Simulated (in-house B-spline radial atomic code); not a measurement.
# Sg⁹⁴⁺: starting-point dependence of G0W0 and RPA

G0W0 and RPA are one-shot methods. How much does the choice of start matter for Sg⁹⁴⁺?

Method: RPA, second order, AC-SOSEX and G0W0 (contour deformation) on a scalar-relativistic mean field, all electrons; no spin-orbit coupling, Breit or QED terms, no two-electron picture change. Code: an in-house B-spline radial atomic code, version 1.

### 1 The atom as given

```
element               : seaborgium (Z = 106)
charge                : +94
electrons             : 12
configuration         : [Ne] 3s2
next ion, run as well : [Ne] 3s1
Hamiltonian           : scalar-relativistic (spin-free one-electron X2C), finite nucleus
starts                : Hartree-Fock, PBE, BHandHLYP, SCAN, ωB97X
```

The outer shells:

Sg94+
```
[Ne] core
3s [↑↓]
```

### 2 The run with the Hartree-Fock start

Settings, as recorded:

```ini
Z = 106
electrons = 12.0
configuration = [Ne] 3s2
hamiltonian = x2c
method = hf
lmax = 9
rms_radius = 5.966643181944908
spin_polarised = False
box_radius = 1.31
intervals = 58
```

Launch:

```sh
$ python run_gw.py task.json out
```

The settings of every run stand in task.json; they run in order.

The program writes no log. Results of the run, from its result record (rounded, main fields):

```text
status: converged
energies [hartree]:
  mean_field: -26721.94123
  exx_total: -26721.94123
  exchange: -260.3519036
  rpa: -1.2436295
  rpa_summed: -1.2376412
  direct_second_order: -1.2625437
  second_order_exchange: 0.47137771
  sosex: 0.46555569
rpa_by_multipole [hartree]: [-0.389331, -0.541178, -0.166388, -0.0804431, -0.0301683, -0.0142164, -0.00761956, -0.0044735, -0.00279037, -0.000898432, -0.00013458]
polarisability [bohr^3: independent particles, RPA]: [0.000224202, 0.000205546]
gap [hartree]: 77.99075
levels [hartree]:
  - {"name": "3s", "occ": 1, "e": -637.3821, "sx": -12.11212, "vxc": -12.11212, "sc": -0.1663226, "z": 0.9991767, "qp": -637.5488, "tail": -0.0004533013}
  - {"name": "2p", "occ": 1, "e": -1327.152, "sx": -31.24068, "vxc": -31.24068, "sc": 0.1505714, "z": 0.9994092, "qp": -1327.003, "tail": -0.001297233}
  - {"name": "2s", "occ": 1, "e": -1582.061, "sx": -40.12864, "vxc": -40.12864, "sc": 0.2891322, "z": 0.997579, "qp": -1581.773, "tail": -0.001142101}
  - {"name": "1s", "occ": 1, "e": -6484.466, "sx": -114.3891, "vxc": -114.3891, "sc": 1.683529, "z": 0.9976494, "qp": -6482.783, "tail": -0.0005588179}
  - {"name": "3p", "occ": 0, "e": -559.3913, "sx": -4.258366, "vxc": -4.258366, "sc": -0.1131379, "z": 0.999053, "qp": -559.505, "tail": -0.0005199163}
ion_energies [hartree]:
  mean_field: -26084.57333
  exx_total: -26084.57333
  exchange: -252.4993669
  rpa: -1.0906942
  rpa_summed: -1.0850986
  direct_second_order: -1.1026978
  second_order_exchange: 0.42564827
  sosex: 0.42204993
```

Wall time 3.2 s (1 thread, shared host).

In the record, exx_total is the Hartree-Fock functional on the start's orbitals, rpa_summed the RPA energy up to lmax and rpa the same with the tail beyond it, gap the smallest same-spin excitation energy of the start. For a level, e is the start's value, sx and sc the exchange and correlation self-energies, vxc the start's own term, z the quasi-particle weight, and qp = e + sx − vxc + sc + tail. Deeper levels of weight under 0.85 meet poles of the self-energy and are not shown.

The 3s level moves from -17344.05 to -17348.59 eV (weight 1.00).

The largest part of the RPA energy comes from multipole 1 (44 % of the sum).

### 3 The run with the PBE start

Changes to the settings of step 2:

```diff
@@ -4,3 +4,3 @@
 hamiltonian = x2c
-method = hf
+method = pbe,pbe
 lmax = 9
```

Main fields:

```text
status: converged
energies [hartree]:
  mean_field: -26729.91191
  exx_total: -26721.90005
  exchange: -260.3809965
  rpa: -1.2667355
  rpa_summed: -1.2607399
  direct_second_order: -1.2871447
  second_order_exchange: 0.48126064
  sosex: 0.47486117
rpa_by_multipole [hartree]: [-0.395267, -0.555072, -0.16884, -0.0810492, -0.0303058, -0.0142603, -0.00763661, -0.00448111, -0.00279414, -0.000899617, -0.000134657]
polarisability [bohr^3: independent particles, RPA]: [0.000242493, 0.000220726]
gap [hartree]: 71.58207
levels [hartree]:
  - {"name": "3s", "occ": 1, "e": -634.519, "sx": -12.17176, "vxc": -9.309155, "sc": -0.1739469, "z": 0.9990783, "qp": -637.556, "tail": -0.0004552709}
  - {"name": "2p", "occ": 1, "e": -1317.12, "sx": -31.23542, "vxc": -21.20708, "sc": 0.1606699, "z": 0.9994011, "qp": -1326.989, "tail": -0.001299254}
  - {"name": "2s", "occ": 1, "e": -1567.757, "sx": -40.11168, "vxc": -25.82471, "sc": 0.3302114, "z": 0.9973381, "qp": -1581.715, "tail": -0.00114226}
  - {"name": "1s", "occ": 1, "e": -6443.425, "sx": -114.3913, "vxc": -73.41949, "sc": 1.821103, "z": 0.9972187, "qp": -6482.576, "tail": -0.0005585329}
  - {"name": "3p", "occ": 0, "e": -562.9369, "sx": -4.299703, "vxc": -7.858746, "sc": -0.1200715, "z": 0.998901, "qp": -559.4985, "tail": -0.0005242286}
ion_energies [hartree]:
  mean_field: -26091.90537
  exx_total: -26084.53361
  exchange: -252.5225276
  rpa: -1.1052583
  rpa_summed: -1.0996568
  direct_second_order: -1.1177756
  second_order_exchange: 0.43254109
  sosex: 0.42872377
```

Run time: 3.3 s. Hardware: 1 thread, shared host.

Highest level 3s: -17266.14 eV in the start, -17348.78 eV after G0W0, weight 1.00.

### 4 The run with the BHandHLYP start

Changes to the settings of step 3:

```diff
@@ -4,3 +4,3 @@
 hamiltonian = x2c
-method = pbe,pbe
+method = bhandhlyp
 lmax = 9
```

Main fields:

```text
status: converged
energies [hartree]:
  mean_field: -26727.06859
  exx_total: -26721.93047
  exchange: -260.3715296
  rpa: -1.2549759
  rpa_summed: -1.2489839
  direct_second_order: -1.2746041
  second_order_exchange: 0.4762012
  sosex: 0.47010531
rpa_by_multipole [hartree]: [-0.392304, -0.547933, -0.167596, -0.0807446, -0.0302369, -0.0142384, -0.00762811, -0.00447732, -0.00279227, -0.000899033, -0.000134617]
polarisability [bohr^3: independent particles, RPA]: [0.000232935, 0.000212819]
gap [hartree]: 74.7905
levels [hartree]:
  - {"name": "3s", "occ": 1, "e": -636.0167, "sx": -12.14277, "vxc": -10.77834, "sc": -0.1700904, "z": 0.999129, "qp": -637.5516, "tail": -0.0004543152}
  - {"name": "2p", "occ": 1, "e": -1322.209, "sx": -31.23864, "vxc": -26.29934, "sc": 0.1555246, "z": 0.9994179, "qp": -1326.994, "tail": -0.001298237}
  - {"name": "2s", "occ": 1, "e": -1574.976, "sx": -40.12064, "vxc": -33.04463, "sc": 0.3094226, "z": 0.9974986, "qp": -1581.744, "tail": -0.001142377}
  - {"name": "1s", "occ": 1, "e": -6464.213, "sx": -114.3922, "vxc": -94.17815, "sc": 1.74911, "z": 0.9974663, "qp": -6482.679, "tail": -0.0005594936}
  - {"name": "3p", "occ": 0, "e": -561.2262, "sx": -4.279396, "vxc": -6.119115, "sc": -0.1165376, "z": 0.9989811, "qp": -559.5035, "tail": -0.0005220988}
ion_energies [hartree]:
  mean_field: -26089.37412
  exx_total: -26084.56311
  exchange: -252.5164809
  rpa: -1.0979096
  rpa_summed: -1.092311
  direct_second_order: -1.1101635
  second_order_exchange: 0.42903354
  sosex: 0.42533008
```

Run time: 3.3 s. Hardware: 1 thread, shared host.

Highest level 3s: -17306.90 eV in the start, -17348.66 eV after G0W0, weight 1.00.

### 5 The run with the SCAN start

Changes to the settings of step 4:

```diff
@@ -4,3 +4,3 @@
 hamiltonian = x2c
-method = bhandhlyp
+method = scan,scan
 lmax = 9
```

Main fields:

```text
status: converged
energies [hartree]:
  mean_field: -26728.11248
  exx_total: -26721.91983
  exchange: -260.3762543
  rpa: -1.2633494
  rpa_summed: -1.2573736
  direct_second_order: -1.2836146
  second_order_exchange: 0.47991102
  sosex: 0.47356043
rpa_by_multipole [hartree]: [-0.394098, -0.553703, -0.168365, -0.0808579, -0.0302291, -0.0142219, -0.00761481, -0.00446754, -0.00278517, -0.000896541, -0.000134223]
polarisability [bohr^3: independent particles, RPA]: [0.000241399, 0.00021982]
gap [hartree]: 71.95198
levels [hartree]:
  - {"name": "3s", "occ": 1, "e": -634.5849, "sx": -12.15646, "vxc": -9.359533, "sc": -0.1732893, "z": 0.9990867, "qp": -637.5555, "tail": -0.0004528677}
  - {"name": "2p", "occ": 1, "e": -1318.445, "sx": -31.241, "vxc": -22.53951, "sc": 0.1587193, "z": 0.9993659, "qp": -1326.989, "tail": -0.001295132}
  - {"name": "2s", "occ": 1, "e": -1569.892, "sx": -40.12221, "vxc": -27.9669, "sc": 0.3171083, "z": 0.9972527, "qp": -1581.731, "tail": -0.001139738}
  - {"name": "1s", "occ": 1, "e": -6448.35, "sx": -114.3746, "vxc": -78.32213, "sc": 1.790869, "z": 0.9973286, "qp": -6482.612, "tail": -0.0005581575}
  - {"name": "3p", "occ": 0, "e": -562.6329, "sx": -4.296959, "vxc": -7.550291, "sc": -0.1190145, "z": 0.9989171, "qp": -559.4991, "tail": -0.0005217755}
ion_energies [hartree]:
  mean_field: -26090.66804
  exx_total: -26084.55303
  exchange: -252.5243868
  rpa: -1.1025604
  rpa_summed: -1.096977
  direct_second_order: -1.1150035
  second_order_exchange: 0.43141704
  sosex: 0.42762468
```

Wall time 2.9 s (1 thread, shared host).

Highest level 3s: -17267.93 eV in the start, -17348.77 eV after G0W0, weight 1.00.

### 6 The run with the ωB97X start

Changes to the settings of step 5:

```diff
@@ -4,3 +4,3 @@
 hamiltonian = x2c
-method = scan,scan
+method = wb97x
 lmax = 9
```

Main fields:

```text
status: converged
energies [hartree]:
  mean_field: -26731.86687
  exx_total: -26721.89932
  exchange: -260.3966076
  rpa: -1.2625147
  rpa_summed: -1.2565196
  direct_second_order: -1.2826185
  second_order_exchange: 0.47941548
  sosex: 0.47313684
rpa_by_multipole [hartree]: [-0.394255, -0.552409, -0.168416, -0.0809555, -0.0302865, -0.0142548, -0.00763475, -0.00448041, -0.00279386, -0.000899593, -0.000134647]
polarisability [bohr^3: independent particles, RPA]: [0.000237888, 0.000216864]
gap [hartree]: 72.95613
levels [hartree]:
  - {"name": "3s", "occ": 1, "e": -635.2821, "sx": -12.16964, "vxc": -10.07454, "sc": -0.1727143, "z": 0.999098, "qp": -637.5503, "tail": -0.0004554096}
  - {"name": "2p", "occ": 1, "e": -1318.876, "sx": -31.23632, "vxc": -22.97264, "sc": 0.158443, "z": 0.9994075, "qp": -1326.983, "tail": -0.001298927}
  - {"name": "2s", "occ": 1, "e": -1570.265, "sx": -40.11831, "vxc": -28.34449, "sc": 0.3205488, "z": 0.9974265, "qp": -1581.72, "tail": -0.001142508}
  - {"name": "1s", "occ": 1, "e": -6450.187, "sx": -114.3997, "vxc": -80.19551, "sc": 1.795114, "z": 0.9973163, "qp": -6482.596, "tail": -0.000558993}
  - {"name": "3p", "occ": 0, "e": -562.3259, "sx": -4.298004, "vxc": -7.251254, "sc": -0.1188278, "z": 0.9989331, "qp": -559.4921, "tail": -0.0005242719}
ion_energies [hartree]:
  mean_field: -26094.54232
  exx_total: -26084.53365
  exchange: -252.5484414
  rpa: -1.1026437
  rpa_summed: -1.0970421
  direct_second_order: -1.1150584
  second_order_exchange: 0.43128307
  sosex: 0.42751074
```

Wall time 3.6 s (1 thread, shared host).

The 3s level moves from -17286.91 to -17348.63 eV (weight 1.00).

### 7 Comparison

```
       start  level  mean field (eV)  G0W0 (eV)  weight  RPA (hartree)  RPA+SOSEX (hartree)  α, direct RPA (bohr³)   time  miss (eV)
Hartree-Fock     3s        -17344.05  -17348.59   0.999       -1.24363             -0.77807              0.0002055  3.2 s      +48.6
         PBE     3s        -17266.14  -17348.78   0.999       -1.26674             -0.79187              0.0002207  3.3 s      +48.8
   BHandHLYP     3s        -17306.90  -17348.66   0.999       -1.25498             -0.78487              0.0002128  3.3 s      +48.7
        SCAN     3s        -17267.93  -17348.77   0.999       -1.26335             -0.78979              0.0002198  2.9 s      +48.8
       ωB97X     3s        -17286.91  -17348.63   0.999       -1.26251             -0.78938              0.0002169  3.6 s      +48.6
```

The miss is the G0W0 removal energy (the level with its sign changed) less the tabulated theoretical ionisation energy, 17300 ± 400 eV. Times are single runs on a shared host.

Removal energy from total energies of the two species (eV):

```
       start  mean field  HF functional      RPA  RPA+SOSEX  second order
Hartree-Fock     17343.7        17343.7  17347.8    17346.6       17346.8
         PBE     17361.0        17343.6  17348.0    17346.8       17346.9
   BHandHLYP     17352.6        17343.6  17347.9    17346.7       17346.8
        SCAN     17345.7        17343.6  17348.0    17346.8       17346.9
       ωB97X     17342.5        17343.6  17348.0    17346.7       17346.9
```

### 8 Summary of results

| quantity | value |
| --- | --- |
| highest level, mean field (range over the runs) | -17344.05 to -17266.14 eV |
| highest level, G0W0 (range over the runs) | -17348.78 to -17348.59 eV |
| RPA correlation energy | -1.267 to -1.244 hartree |
| RPA+SOSEX | -0.7919 to -0.7781 hartree |
| tabulated theoretical ionisation energy (3s shell) | 17300 ± 400 eV (NIST Atomic Spectra Database, ionization energies) |
| G0W0 removal energy less that value | +48.6 to +48.8 eV |

Across the starts the mean-field level varies by 77.9 eV and the G0W0 level by 0.20 eV (0.25 % as much). On the semilocal starts the correction is downwards, 81 to 83 eV, since their self-interaction lifts occupied levels. RPA gives the most correlation on PBE and the least on Hartree-Fock (1.8 % apart); over the runs it loosely follows the gap of the start, as smaller excitation energies give more correlation. All G0W0 removal energies agree with the tabulated theoretical ionisation energy, 17300 ± 400 eV, within its uncertainty. Read as a removal energy, the bare PBE level is off by -33.9 eV (-0.20 %) and the nearest bare level, BHandHLYP's, by +6.90 eV. As differences of total energies the mean miss over the starts is 49 eV for mean field, 48 eV for RPA, 47 eV for RPA+SOSEX. The reference's uncertainty exceeds the spread between them.
